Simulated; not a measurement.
# C3H11FSi: the cost of one run

Computed with an electronic-structure code, Gaussian basis. Level: PBE0-D4, def2-SVP first, then def2-TZVP.

152 further runs of the same task are left out: 152 set aside as unsound or not needed.

### 1 The starting structure

The guess: 16 atoms, charge 0, spin multiplicity 1.

Atoms are counted from 1 here; the program's logs count them from 0.

Bond lengths: Si1–C3 1.892 Å, Si1–C4 1.892 Å, Si1–H5 1.486 Å, C2–H6 1.308 Å, C2–H8 1.085 Å, C2–H9 1.086 Å, C2–H10 1.102 Å, C3–H11 1.085 Å, C3–H12 1.085 Å, C3–H13 1.083 Å, C4–H14 1.083 Å, C4–H15 1.085 Å, C4–H16 1.085 Å. Angles: C3–Si1–C4 120.5°, C3–Si1–H5 105.6°, C4–Si1–H5 105.1°, H6–C2–H8 122.1°, H6–C2–H9 127.3°, H6–C2–H10 76.7°, H8–C2–H9 108.9°, H8–C2–H10 104.8°, H9–C2–H10 103.8°, Si1–C3–H11 111.3°, Si1–C3–H12 109.8°, Si1–C3–H13 111.8°, H11–C3–H12 107.7°, H11–C3–H13 107.8°, H12–C3–H13 108.2°, Si1–C4–H14 112.1°, Si1–C4–H15 109.7°, Si1–C4–H16 111.2° and more.

As a file:

```xyz
16

Si   -0.20600    0.09470   -0.44150
C    -0.78560    0.86740    1.45490
C    -0.61750   -1.73720   -0.67190
C     1.41580    0.80640   -1.10610
H    -1.27730    0.83750   -1.15510
H     0.23670    0.05150    1.45050
F     1.18670   -0.74180    1.22320
H    -0.67640    1.92920    1.25770
H    -1.83760    0.60430    1.39450
H    -0.54690    0.75320    2.52440
H    -1.45480   -2.03520   -0.04880
H    -0.89100   -1.92620   -1.70440
H     0.22390   -2.37280   -0.42340
H     2.27590    0.23360   -0.78070
H     1.39850    0.80270   -2.19080
H     1.55550    1.83290   -0.78250
```

Distances that are to change: Si1–F7 2.33 Å, C2–H6 1.31 Å, Si1–C2 2.13 Å, H6–F7 1.26 Å.

### 2 Relaxing the guess with the reacting distances held

hold/in.yaml

```yaml
crystal:
  periodic: [false, false, false]
  atoms:
    - {symbol: Si, position_ang: [-0.206000, 0.094700, -0.441500]}
    - {symbol: C, position_ang: [-0.785600, 0.867400, 1.454900]}
    - {symbol: C, position_ang: [-0.617500, -1.737200, -0.671900]}
    - {symbol: C, position_ang: [1.415800, 0.806400, -1.106100]}
    - {symbol: H, position_ang: [-1.277300, 0.837500, -1.155100]}
    - {symbol: H, position_ang: [0.236700, 0.051500, 1.450500]}
    - {symbol: F, position_ang: [1.186700, -0.741800, 1.223200]}
    - {symbol: H, position_ang: [-0.676400, 1.929200, 1.257700]}
    - {symbol: H, position_ang: [-1.837600, 0.604300, 1.394500]}
    - {symbol: H, position_ang: [-0.546900, 0.753200, 2.524400]}
    - {symbol: H, position_ang: [-1.454800, -2.035200, -0.048800]}
    - {symbol: H, position_ang: [-0.891000, -1.926200, -1.704400]}
    - {symbol: H, position_ang: [0.223900, -2.372800, -0.423400]}
    - {symbol: H, position_ang: [2.275900, 0.233600, -0.780700]}
    - {symbol: H, position_ang: [1.398500, 0.802700, -2.190800]}
    - {symbol: H, position_ang: [1.555500, 1.832900, -0.782500]}
basis:
  gaussian: {orbitals: def2-SVP}
hamiltonian: {xc: pbe0, dispersion: d4}
relax: {f_tol: 0.04, max_steps: 150, escape_saddle: false, constraints: [{distance: [0, 6]}, {distance: [1, 5]}, {distance: [0, 1]}, {distance: [5, 6]}]}
```

Started as:

```sh
dft run in.yaml --threads 8 --pin off --events-out ev --progress --plain --max-ram 19148MiB
```

**Question.** How long does this run take on 8 threads of Intel Xeon at 2.50GHz, shared host?

About 15 s.
